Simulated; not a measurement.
# In2Bi: the cost of one run

Method: DFT PBE, scalar-relativistic, plane waves, PAW.

**1. The structure to begin with**

The structure is hexagonal, space group P-6m2 (No. 187). Conventional cell: a = 5.482 Å, b = 5.482 Å, c = 3.354 Å, α = 90.00°, β = 90.00°, γ = 120.00°. In (site symmetry -6m2) is surrounded by 3 Bi at 3.17 Å and 8 In at 3.35 to 3.58 Å. In (site symmetry -6m2) is surrounded by 8 In at 3.35 to 3.58 Å and 6 Bi at 3.58 Å. Around Bi (site symmetry -6m2) lie 9 In at 3.17 to 3.58 Å and 2 Bi at 3.35 Å.

Coordinates:

```cif
data_structure
_symmetry_space_group_name_H-M 'P 1'
_symmetry_Int_Tables_number 1
_cell_length_a 5.4822
_cell_length_b 5.4822
_cell_length_c 3.3539
_cell_angle_alpha 90.000
_cell_angle_beta 90.000
_cell_angle_gamma 120.000
_cell_volume 87.29
loop_
_atom_site_label
_atom_site_type_symbol
_atom_site_fract_x
_atom_site_fract_y
_atom_site_fract_z
_atom_site_occupancy
In1 In 0.00000 0.00000 0.50000 1
In2 In 0.33333 0.66667 0.00000 1
Bi1 Bi 0.66667 0.33333 0.50000 1
```

The structure comes from the Materials Project (structure only).

**2. A random distortion, cell strained**

What differs from the listed cell: strain xx, yy, zz, yz, xz, xy = +2.5, -0.2, +1.6, +0.4, -3.0, +1.9 %; atoms moved by 0.15 Å root mean square, at most 0.19 Å.

The input, input.yaml:

```yaml
crystal:
  lattice:
    - [5.6200463989, 0.106299273, -0.1644650948]
    - [-2.7179653286, 4.6873796776, 0.0998939852]
    - [-0.1006177146, 0.0124765966, 3.4075866011]
  atoms:
    - { symbol: In, position: [-0.0008587941, 0.0275080662, 0.4882197682] }
    - { symbol: In, position: [0.3368448571, 0.6416440187, 0.0354480323] }
    - { symbol: Bi, position: [0.6640139369, 0.3308479151, 0.4763292179] }
basis:
  ecutwfc: 420
kpoints:
  mp_grid: { grid: [8, 8, 12] }
hamiltonian:
  xc: pbe
scf:
  occupations: { method: gaussian, width: 0.1 }
output:
  forces: true
  stress: true
  eigenvalues: true
```

Q: Estimate wall time and peak memory on 1 thread of an Arm CPU, shared host.

About 60 s, with a peak of 0.86 GiB.
